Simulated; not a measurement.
**Si3Sn: one candidate of a structure search**

The task: take a trial cell of Si3Sn to zero force and stress.

Method: DFT PBE, scalar-relativistic, plane waves, PAW.

## 1. The structure to begin with

Symmetry: P4/mmm, No. 123, tetragonal system. Conventional cell: a = 2.964 Å, b = 2.964 Å, c = 8.384 Å, α = 90.00°, β = 90.00°, γ = 90.00°. Si (site symmetry 4mm) is surrounded by 8 Si at 2.96 Å and 4 Sn at 2.96 Å. Around Si (site symmetry 4/mmm) lie 12 Si at 2.96 Å. Sn (site symmetry 4/mmm) has 4 Sn at 2.96 Å and 8 Si at 2.96 Å as nearest neighbours.

Structure file:

```
CELL_PARAMETERS angstrom
2.96411 0.00000 0.00000
0.00000 2.96411 0.00000
0.00000 0.00000 8.38378
ATOMIC_POSITIONS crystal
Si 0.50000 0.50000 0.25000
Si 0.00000 0.00000 0.50000
Si 0.50000 0.50000 0.75000
Sn 0.00000 0.00000 0.00000
```


## 2. The guess as it stands, on a coarse mesh

The input, input.yaml:

```yaml
crystal:
  lattice:
    - [2.96411378, 0.0, 0.0]
    - [0.0, 2.96411378, 0.0]
    - [0.0, 0.0, 8.38377983]
  atoms:
    - { symbol: Si, position: [0.5, 0.5, 0.25] }
    - { symbol: Si, position: [0.0, 0.0, 0.5] }
    - { symbol: Si, position: [0.5, 0.5, 0.75] }
    - { symbol: Sn, position: [0.0, 0.0, 0.0] }
basis:
  ecutwfc: 420
kpoints:
  mp_grid: { grid: [6, 6, 2] }
hamiltonian:
  xc: pbe
scf:
  occupations: { method: gaussian, width: 0.1 }
  lower_state_search: "off"
output:
  forces: true
  stress: true
  eigenvalues: true
```

Started as:

```bash
$ dft run input.yaml --threads 1 --pin off --max-ram 2560MiB --backend cpu --events-out ev --progress --plain --runs-dir out
```

Log, shortened:

```text
[...]
SCF converged after 6 iterations
Free energy (F): -7928.675025 eV
[...]
E sigma→0 (E₀):  -7928.663965 eV
Entropy (-TS):   -0.022120 eV (-5.530 meV/atom)
Fermi energy:    10.121789 eV
[...]
--- Forces (eV/Å), atoms counted from 1 ---
  atom   1  Si     0.00000000     0.00000000     1.27270946
  atom   2  Si    -0.00000000     0.00000000     0.00000000
  atom   3  Si     0.00000000     0.00000000    -1.27270946
  atom   4  Sn    -0.00000000     0.00000000     0.00000000
[...]
--- Stress (GPa, compression-positive) ---
        4.480080       0.000000       0.000000
        0.000000       4.480080       0.000000
        0.000000       0.000000      -4.452262
  P = ⅓ Tr σ = 1.5026 GPa (15.026 kbar)
--- Band table (eV; the first three rows and the last of 20) ---
  k-point 0: bands = ["-11.8619", "-11.6049", "-11.3928", "-11.3928", "-11.3375", "-2.8218", "-0.5256", "-0.4739", "5.6888", "5.6949", "12.7653", "12.7653", "14.5239", "14.5239", "14.6337", "14.8993", "15.0020", "15.0020", "15.1944", "16.1422", "16.4681"]
[...]
```

Run time: 2.4 s. Hardware: 1 thread of Intel Xeon Platinum 8259CL at 2.50GHz (Skylake/Cascade Lake), shared host; peak memory 0.39 GiB.

The probe gives pressure 1.5 GPa, largest force 1.27 eV/Å, gap on this mesh none (metal). A guess like this is first relaxed loosely on the coarse mesh.

## 3. A loose first relaxation

input.yaml: that of step 2 with these lines changed.

```diff
@@ -23 +23,6 @@
   eigenvalues: true
+relax:
+  adjacent_minimum: "off"
+  f_tol: 0.04
+  max_steps: 70
+  cell: { stress_tol: 0.4 }
```

Started as:

```bash
$ dft run input.yaml --threads 1 --pin off --max-ram 2560MiB --backend cpu --events-out ev --progress --plain --runs-dir out
```

Log:

```text
Warning: RAYON_NUM_THREADS=1 ignored (pool sized by the plan → 1); use --threads N
Engine: dft, x86_64-unknown-linux-gnu
Pseudopotentials: kind: paw
Pseudopotential: Si, paw, valence charge 4, recommended cutoff 420 eV (normal), Si.paw
Pseudopotential: Sn, paw, valence charge 14, recommended cutoff 420 eV (normal), Sn.paw
Functional definition: PBE
  parameter kappa = 0.804
  parameter beta = 0.06672455060314922
  exchange = pbe_x(kappa = kappa, mu = beta*pi^2/3)
  correlation = pbe_c(beta = beta)
Crystal: 4 atoms, lattice volume = 73.660 Å³
Basis set: ecut = 420 eV, 1401 PW (Γ), exchange–correlation on 40×40×120 points (8 copies of the dense FFT grid, shifted against one another)
Bands: 17, of which v1, the nominal top of the filled ones, is band 13 counted from 1 (12 counted from 0)
Symmetry: 16 space group operations
Space group: P4/mmm (ITA 123), of the structure as read, at distance tolerance 4.2e-5 Å
k-points: 20 of 72
Non-local potential: Si, projectors of the file, l = 0: 2, l = 1: 2, l = 2: 2
Non-local potential: Sn, projectors of the file, l = 0: 2, l = 1: 2, l = 2: 2, l = 3: 2
PAW form: soft (Blöchl's): semilocal exchange-correlation on the pseudo side does not see the compensation charge
PAW one-centre angular grid: Si, 110 points (default); XC on 64 Gauss nodes
PAW one-centre angular grid: Sn, 590 points (default); XC on 64 Gauss nodes
Initial density: superposition of atomic densities (neutral atoms: chi_scale 0, normalization atom), corrected by the library's trained network
Initial wavefunctions: pseudopotential atomic-orbital guess
Functional: x = pbe(κ = 0.804, μ = 0.2195149727645171), c = pbe(β = 0.06672455060314922)
SCF iter   1: F=—  HF=-7928.677456 eV  |F-HF|=—  |Δ(HF+E_count)|=         —  Δρ=2.40e-3  dr2=1.98e-2  ethr=1.77e-3  ⟨swp⟩=6.5  Hψ=4268  notcnv=0  defer=2
automatic band count: the SCF goes on with 21 bands, as 17 were too few: the levels above may hold too much charge
preconditioner: auto → Kerker (q_TF=auto, 2.294 Å⁻¹)  [metal: Δε(μ)=0.005 eV  Ē_g=15.162 eV  σ=0.100 eV  W_gap=0.03  n_scr=18 (ndim 8)  ℏωp=22.1 eV  f_vac=0.000  D(μ)=4.56/eV (n_scr^D=48)]
SCF iter   2: F=—  HF=-7928.675553 eV  |F-HF|=—  |Δ(HF+E_count)|=   1.90e-3  Δρ=1.24e-3  dr2=5.79e-3  ethr=7.62e-5  ⟨swp⟩=1.1  Hψ=582  notcnv=0  defer=2
SCF iter   3: F=—  HF=-7928.674999 eV  |F-HF|=—  |Δ(HF+E_count)|=   5.54e-4  Δρ=2.30e-4  dr2=4.93e-5  ethr=2.23e-5  ⟨swp⟩=1.6  Hψ=400  notcnv=0  defer=2
SCF iter   4: F=—  HF=-7928.675026 eV  |F-HF|=—  |Δ(HF+E_count)|=   2.76e-5  Δρ=7.33e-5  dr2=9.32e-6  ethr=1.90e-7  ⟨swp⟩=2.0  Hψ=618  notcnv=0  defer=2
SCF iter   5: F=—  HF=-7928.675025 eV  |F-HF|=—  |Δ(HF+E_count)|=   1.15e-6  Δρ=2.96e-5  dr2=4.70e-7  ethr=3.58e-8  ⟨swp⟩=2.0  Hψ=559  notcnv=0  defer=2
SCF iter   6: F=-7928.675025 eV  HF=-7928.675025 eV  |F-HF|=9.71e-9  |Δ(HF+E_count)|=   1.36e-7  Δρ=3.73e-6  dr2=1.84e-8  ethr=3.85e-10  ⟨swp⟩=8.7  Hψ=2077  notcnv=0
SCF 1 converged in 6 iterations: F = -7928.675025 eV  dr2 = 1.84e-8
relax step   1: F+E_penalty+E_count = -7928.67502519 eV  Δ(F+E_penalty+E_count) = +0.000e0 eV  max|allowed force component| = 1.273e0 eV/Å  Δτ_max = 0.0000 Å  P = +1.503 GPa  Ω = 73.660 Å³  (6 SCF iters, dr2 threshold 1.00e-7 eV, accepted)
Crystal: 4 atoms, lattice volume = 74.831 Å³
Basis set: ecut = 420 eV, 1435 PW (Γ), exchange–correlation on 40×40×120 points (8 copies of the dense FFT grid, shifted against one another)
Bands: 21, of which v1, the nominal top of the filled ones, is band 13 counted from 1 (12 counted from 0)
Initial density: handed on by an earlier stage of this run
Initial wavefunctions: those handed on with the density
iter 1 solved again at ethr=1.13e-3 eV; its pass at ethr=3.10e-3 eV (dr2=2.95e-1 eV) is discarded
SCF iter   1: F=—  HF=-7929.246921 eV  |F-HF|=—  |Δ(HF+E_count)|=         —  Δρ=7.03e-3  dr2=2.95e-1  ethr=1.13e-3  ⟨swp⟩=1.1  Hψ=2707  notcnv=0
preconditioner: auto → Kerker (q_TF=auto, 2.288 Å⁻¹)  [metal: Δε(μ)=0.059 eV  Ē_g=15.064 eV  σ=0.100 eV  W_gap=0.32  n_scr=16 (ndim 8)  ℏωp=21.9 eV  f_vac=0.000  D(μ)=3.70/eV (n_scr^D=30)]
SCF iter   2: F=—  HF=-7929.224938 eV  |F-HF|=—  |Δ(HF+E_count)|=   2.20e-2  Δρ=3.95e-3  dr2=7.08e-2  ethr=1.13e-3  ⟨swp⟩=1.0  Hψ=420  notcnv=0
SCF iter   3: F=—  HF=-7929.218287 eV  |F-HF|=—  |Δ(HF+E_count)|=   6.65e-3  Δρ=9.21e-4  dr2=6.96e-4  ethr=2.72e-4  ⟨swp⟩=1.1  Hψ=424  notcnv=0
SCF iter   4: F=—  HF=-7929.218326 eV  |F-HF|=—  |Δ(HF+E_count)|=   3.85e-5  Δρ=1.45e-4  dr2=1.63e-5  ethr=2.68e-6  ⟨swp⟩=1.9  Hψ=492  notcnv=0
SCF iter   5: F=—  HF=-7929.218376 eV  |F-HF|=—  |Δ(HF+E_count)|=   4.96e-5  Δρ=3.40e-5  dr2=8.99e-7  ethr=6.29e-8  ⟨swp⟩=2.0  Hψ=638  notcnv=0
SCF iter   6: F=-7929.218375 eV  HF=-7929.218375 eV  |F-HF|=1.60e-8  |Δ(HF+E_count)|=   8.82e-8  Δρ=1.02e-5  dr2=9.19e-8  ethr=1.54e-9  ⟨swp⟩=6.5  Hψ=1912  notcnv=0
SCF 2 converged in 6 iterations: F = -7929.218375 eV  dr2 = 9.19e-8
relax step   2: F+E_penalty+E_count = -7929.21837544 eV  Δ(F+E_penalty+E_count) = -5.434e-1 eV  max|allowed force component| = 9.199e-1 eV/Å  Δτ_max = 0.1950 Å  P = -2.527 GPa  Ω = 74.831 Å³  energy of the carried Pulay correction = -2.654e-4 eV  (6 SCF iters, dr2 threshold 4.00e-7 eV, accepted)
Crystal: 4 atoms, lattice volume = 70.872 Å³
Basis set: ecut = 420 eV, 1363 PW (Γ), exchange–correlation on 40×40×120 points (8 copies of the dense FFT grid, shifted against one another)
iter 1 solved again at ethr=1.53e-3 eV; its pass at ethr=3.10e-3 eV (dr2=3.97e-1 eV) is discarded
SCF iter   1: F=—  HF=-7929.701617 eV  |F-HF|=—  |Δ(HF+E_count)|=         —  Δρ=8.12e-3  dr2=4.00e-1  ethr=1.53e-3  ⟨swp⟩=1.1  Hψ=2673  notcnv=0
preconditioner: auto → Kerker (q_TF=auto, 2.308 Å⁻¹)  [metal: Δε(μ)=0.027 eV  Ē_g=15.365 eV  σ=0.100 eV  W_gap=0.15  n_scr=16 (ndim 8)  ℏωp=22.5 eV  f_vac=0.000  D(μ)=3.10/eV (n_scr^D=26)]
SCF iter   2: F=—  HF=-7929.666173 eV  |F-HF|=—  |Δ(HF+E_count)|=   3.54e-2  Δρ=4.50e-3  dr2=1.18e-1  ethr=1.53e-3  ⟨swp⟩=1.0  Hψ=420  notcnv=0
SCF iter   3: F=—  HF=-7929.650990 eV  |F-HF|=—  |Δ(HF+E_count)|=   1.52e-2  Δρ=9.63e-4  dr2=4.05e-3  ethr=4.53e-4  ⟨swp⟩=1.9  Hψ=467  notcnv=0
SCF iter   4: F=—  HF=-7929.650713 eV  |F-HF|=—  |Δ(HF+E_count)|=   2.77e-4  Δρ=2.25e-4  dr2=6.12e-5  ethr=1.56e-5  ⟨swp⟩=1.2  Hψ=559  notcnv=0  defer=1
SCF iter   5: F=—  HF=-7929.650758 eV  |F-HF|=—  |Δ(HF+E_count)|=   4.57e-5  Δρ=7.40e-5  dr2=1.22e-5  ethr=2.35e-7  ⟨swp⟩=2.1  Hψ=621  notcnv=0  defer=2
SCF iter   6: F=-7929.650756 eV  HF=-7929.650756 eV  |F-HF|=6.22e-8  |Δ(HF+E_count)|=   2.20e-6  Δρ=1.25e-5  dr2=1.62e-7  ethr=1.54e-9  ⟨swp⟩=7.4  Hψ=2218  notcnv=0
SCF 3 converged in 6 iterations: F = -7929.650756 eV  dr2 = 1.62e-7
relax step   3: F+E_penalty+E_count = -7929.65075598 eV  Δ(F+E_penalty+E_count) = -4.324e-1 eV  max|allowed force component| = 4.417e-1 eV/Å  Δτ_max = 0.1942 Å  P = +1.005 GPa  Ω = 70.872 Å³  energy of the carried Pulay correction = +6.488e-4 eV  (6 SCF iters, dr2 threshold 4.00e-7 eV, accepted)
[... from here on, the SCF cycles and remarks between the steps are left out ...]
relax step   4: F+E_penalty+E_count = -7929.68519155 eV  Δ(F+E_penalty+E_count) = -3.444e-2 eV  max|allowed force component| = 3.996e-1 eV/Å  Δτ_max = 0.1365 Å  P = +3.482 GPa  Ω = 70.765 Å³  energy of the carried Pulay correction = +6.742e-4 eV  (6 SCF iters, dr2 threshold 4.00e-7 eV, accepted)
relax step   5: F+E_penalty+E_count = -7929.71957981 eV  Δ(F+E_penalty+E_count) = -3.439e-2 eV  max|allowed force component| = 2.294e-1 eV/Å  Δτ_max = 0.0465 Å  P = +0.794 GPa  Ω = 72.534 Å³  energy of the carried Pulay correction = +2.590e-4 eV  (5 SCF iters, dr2 threshold 4.00e-7 eV, accepted)
relax step   6: F+E_penalty+E_count = -7929.73073836 eV  Δ(F+E_penalty+E_count) = -1.116e-2 eV  max|allowed force component| = 4.507e-2 eV/Å  Δτ_max = 0.0285 Å  P = -0.131 GPa  Ω = 73.774 Å³  energy of the carried Pulay correction = -2.607e-5 eV  (5 SCF iters, dr2 threshold 4.00e-7 eV, accepted)
relax step   7: F+E_penalty+E_count = -7929.73337693 eV  Δ(F+E_penalty+E_count) = -2.639e-3 eV  max|allowed force component| = 2.052e-2 eV/Å  Δτ_max = 0.0200 Å  P = +0.316 GPa  Ω = 73.868 Å³  energy of the carried Pulay correction = -4.758e-5 eV  (6 SCF iters, dr2 threshold 1.27e-7 eV, accepted)
relax step   8: F+E_penalty+E_count = -7929.67958841 eV  Δ(F+E_penalty+E_count) = +5.379e-2 eV  max|allowed force component| = 5.494e-1 eV/Å  Δτ_max = 0.1202 Å  P = +1.996 GPa  Ω = 75.616 Å³  energy of the carried Pulay correction = -4.409e-4 eV  (6 SCF iters, dr2 threshold 4.00e-7 eV, rejected (line search))
relax step   9: F+E_penalty+E_count = -7929.73631204 eV  Δ(F+E_penalty+E_count) = -2.935e-3 eV  max|allowed force component| = 4.399e-2 eV/Å  Δτ_max = 0.0135 Å  P = +0.248 GPa  Ω = 74.276 Å³  energy of the carried Pulay correction = -1.400e-4 eV  (8 SCF iters, accepted)
relax step  10: F+E_penalty+E_count = -7929.73677041 eV  Δ(F+E_penalty+E_count) = -4.584e-4 eV  max|allowed force component| = 7.917e-3 eV/Å  Δτ_max = 0.0063 Å  P = -0.012 GPa  Ω = 74.790 Å³  energy of the carried Pulay correction = -2.560e-4 eV  (4 SCF iters, dr2 threshold 4.00e-7 eV, accepted)
Basis set: ecut = 420 eV, 1443 PW (Γ), exchange–correlation on 48×48×108 points (8 copies of the dense FFT grid, shifted against one another)
Initial wavefunctions: pseudopotential atomic-orbital guess (no wavefunctions were taken with the density)
iter 1 solved again at ethr=4.93e-7 eV; its pass at ethr=3.10e-3 eV (dr2=1.28e-4 eV) is discarded
SCF iter   1: F=—  HF=-7929.737183 eV  |F-HF|=—  |Δ(HF+E_count)|=         —  Δρ=3.87e-5  dr2=2.17e-7  ethr=4.93e-7  ⟨swp⟩=2.7  Hψ=3246  notcnv=0
eigensolver tolerance schedule: the retry pair's looser diagonalisation over-reported the residual by 589.37 of it (diagonalisation noise at 0.10 of the residual, at the tolerance the schedule requests for it); recorded, not acted on — ethr = c·dr2/N_el stays at c = 1.0e-1
preconditioner: auto → Kerker (q_TF=auto, 2.288 Å⁻¹)  [metal: Δε(μ)=0.101 eV  Ē_g=15.296 eV  σ=0.100 eV  W_gap=0.47  n_scr=16 (ndim 8)  ℏωp=21.9 eV  f_vac=0.000  D(μ)=1.17/eV (n_scr^D=4)]
SCF iter   2: F=—  HF=-7929.737203 eV  |F-HF|=—  |Δ(HF+E_count)|=   2.02e-5  Δρ=2.04e-5  dr2=7.58e-8  ethr=8.34e-10  ⟨swp⟩=2.2  Hψ=684  notcnv=0
SCF iter   3: F=—  HF=-7929.737204 eV  |F-HF|=—  |Δ(HF+E_count)|=   2.67e-7  Δρ=3.67e-6  dr2=1.13e-8  ethr=2.92e-10  ⟨swp⟩=2.1  Hψ=566  notcnv=0
SCF iter   4: F=-7929.737204 eV  HF=-7929.737204 eV  |F-HF|=5.47e-10  |Δ(HF+E_count)|=   3.51e-9  Δρ=1.19e-6  dr2=1.86e-9  ethr=9.85e-12  ⟨swp⟩=4.0  Hψ=1690  notcnv=0
SCF 11 converged in 4 iterations: F = -7929.737204 eV  dr2 = 1.86e-9
relax step  11: F+E_penalty+E_count = -7929.73720371 eV  Δ(F+E_penalty+E_count) = -4.333e-4 eV  max|allowed force component| = 7.931e-3 eV/Å  Δτ_max = 0.0000 Å  P = -0.014 GPa  Ω = 74.790 Å³  stress off target by 2.30e-1 GPa  SCF on the basis re-selected at this cell (its energy is not comparable with the rows above)  (4 SCF iters)
basis re-selected at this cell: Δ(F+E_penalty+E_count) = -4.333e-4 eV, ΔP = -0.003 GPa vs the last step (what re-selecting the basis moved, of the pressure what is left beyond the Pulay correction that the steps carried, after the strain that the cell walked since its last selection, with what the two solves' SCF thresholds leave and, on support functions, any second-order correction that the steps lacked; it is no measure of the basis error at this ecutwfc). The dense FFT grid was sized anew with the basis: this SCF ran on 24×24×54 points, the steps before it on 20×20×60, so part of this shift can come from that change (see relax.cell in the input reference). This SCF's stress stands 2.30e-1 GPa from its target on what of the cell is left free (relax.cell.stress_tol is 4.00e-1 GPa) and its largest allowed force component is 7.93e-3 eV/Å (relax.f_tol is 4.00e-2 eV/Å): within both
SCF converged after 4 iterations
Free energy (F): -7929.737204 eV
Harris-Foulkes:  -7929.737204 eV  (|F-HF|=5.47e-10)
Internal energy: -7929.731361 eV  (E = F + TS)
E sigma→0 (E₀):  -7929.734282 eV
Entropy (-TS):   -0.005843 eV (-1.461 meV/atom)
Fermi energy:    9.913212 eV
--- Per-component energies (eV) ---
  E_band       = -40.190379
  E_kinetic    = 305.365422
  E_local      = -1272.347845  (includes V_loc(G=0)·N_el)
  E_nonlocal   = 44.406059
  E_hartree    = 739.533459
  E_xc         = -549.401640
  E_vxc        = -237.701352  (∫ρ·V_xc dr)
  E_paw        = -5671.446946  (= ΣΔE_a)
  E_vpaw       = -358.978674  (= ΣTr[D̂ρ^β])
  E_aug_tail   = 0.000021  (compensation charges beyond the density's cutoff)
  E_ewald      = -1525.839893
  E_smearing   = -0.005843  (= −TS)
  E_closure    = 0.000000  (closes the sum)
  Σ components = -7929.737204   (vs F -7929.737204, Δ=0.00e0)
--- Forces (eV/Å), atoms counted from 1 ---
  atom   1  Si     0.00000000     0.00000000    -0.00793057
  atom   2  Si     0.00000000     0.00000000     0.00000000
  atom   3  Si     0.00000000     0.00000000     0.00793057
  atom   4  Sn     0.00000000    -0.00000000     0.00000000
  max |Σ_I F_I| component: 1.73e-18 eV/Å
--- Stress (GPa, compression-positive) ---
        0.093766       0.000000       0.000000
        0.000000       0.093766       0.000000
        0.000000       0.000000      -0.230000
  P = ⅓ Tr σ = -0.0142 GPa (-0.142 kbar)
--- Band table (eV; the first three rows and the last of 20) ---
  k-point 0: bands = ["-11.8184", "-11.6979", "-11.5116", "-11.5116", "-11.4125", "-3.6203", "-0.3106", "-0.2103", "6.3786", "6.6355", "10.3327", "10.3327", "12.9620", "13.1255", "13.5902", "13.5902", "14.6715", "15.4027", "15.4027", "16.3335", "16.9995"]
  k-point 1: bands = ["-11.8184", "-11.6979", "-11.5116", "-11.5116", "-11.4125", "-3.5542", "-1.3156", "1.6553", "3.4547", "10.3602", "10.3602", "10.5719", "11.6846", "13.0740", "13.1360", "13.2565", "13.2565", "16.1587", "16.6025", "16.6025", "16.8981"]
  k-point 2: bands = ["-11.7700", "-11.6574", "-11.5453", "-11.5088", "-11.4391", "-3.1863", "0.1459", "0.2193", "6.4291", "7.0856", "7.2892", "10.2765", "10.7205", "11.8066", "13.4626", "13.9410", "15.2414", "15.8657", "16.7099", "17.0897", "17.0956"]
  k-point 19: bands = ["-11.6654", "-11.6246", "-11.6246", "-11.4988", "-11.2843", "3.6256", "4.2045", "4.2045", "4.3654", "6.0665", "6.5960", "6.7928", "6.7928", "9.4543", "9.4543", "9.6307", "9.6502", "11.8323", "11.8323", "12.0286", "12.0746"]
--- Relaxed structure (10 steps of the walk, 9 accepted, 1 SCFs on fresh bases) ---
  F+E_penalty+E_count = -7929.73720371 eV   max|allowed force component| = 7.931e-3 eV/Å   (the final SCF, on the basis selected at the relaxed cell)
  cell:  # Å, volume = 74.7896 Å³
    - [3.046578069927617, 1.5320678883957822e-34, 0.0]
    - [1.5320678883957822e-34, 3.046578069927617, 0.0]
    - [0.0, 0.0, 8.057799717900213]
  atoms:
    - { symbol: Si, position: [0.5, 0.5, 0.3153026289590178] }
    - { symbol: Si, position: [4.59139034672283e-34, 4.803320194125458e-35, 0.49999999999999994] }
    - { symbol: Si, position: [0.5, 0.5, 0.6846973710409822] }
    - { symbol: Sn, position: [-4.139611749864529e-34, -1.8972162986043752e-35, -1.758771084736711e-18] }
```

Wall time 25 s (1 thread of Intel Xeon Platinum 8259CL at 2.50GHz (Skylake/Cascade Lake), shared host); peak memory 0.42 GiB.

Relaxation path:

| step | energy from step 1 (eV/cell) | largest force component (eV/Å) | pressure (GPa) | volume (Å³) |
| --- | --- | --- | --- | --- |
| 1 | 0.0000 | 1.2727 | 1.50 | 73.66 |
| 2 | -0.5434 | 0.9199 | -2.53 | 74.83 |
| 3 | -0.9757 | 0.4417 | 1.01 | 70.87 |
| 4 | -1.0102 | 0.3996 | 3.48 | 70.76 |
| 5 | -1.0446 | 0.2294 | 0.79 | 72.53 |
| 6 | -1.0557 | 0.0451 | -0.13 | 73.77 |
| 7 | -1.0584 | 0.0205 | 0.32 | 73.87 |
| 8 | -1.0046 | 0.5494 | 2.00 | 75.62 |
| 9 | -1.0613 | 0.0440 | 0.25 | 74.28 |
| 10 | -1.0617 | 0.0079 | -0.01 | 74.79 |
| 11 | -1.0622 | 0.0079 | -0.01 | 74.79 |

Step 1 is the start. Step 11 repeats the geometry before it on a plane-wave basis chosen anew for that cell, so its energy need not be comparable with the rows above. Step 8 was tried and not accepted.

|  | before | after | change |
| --- | --- | --- | --- |
| a (Å) | 2.964 | 3.047 | +2.8 % |
| b (Å) | 2.964 | 3.047 | +2.8 % |
| c (Å) | 8.384 | 8.058 | -3.9 % |
| volume (Å³/atom) | 18.41 | 18.70 | +1.5 % |
| shortest distance (Å) | 2.964 | 2.618 | -11.7 % |
| space group (0.01 Å) | P4/mmm | P4/mmm | same |

The run keeps the 16 symmetry operations of the start, so it could not have lowered the symmetry.

(Continued in part 2 of 3.)
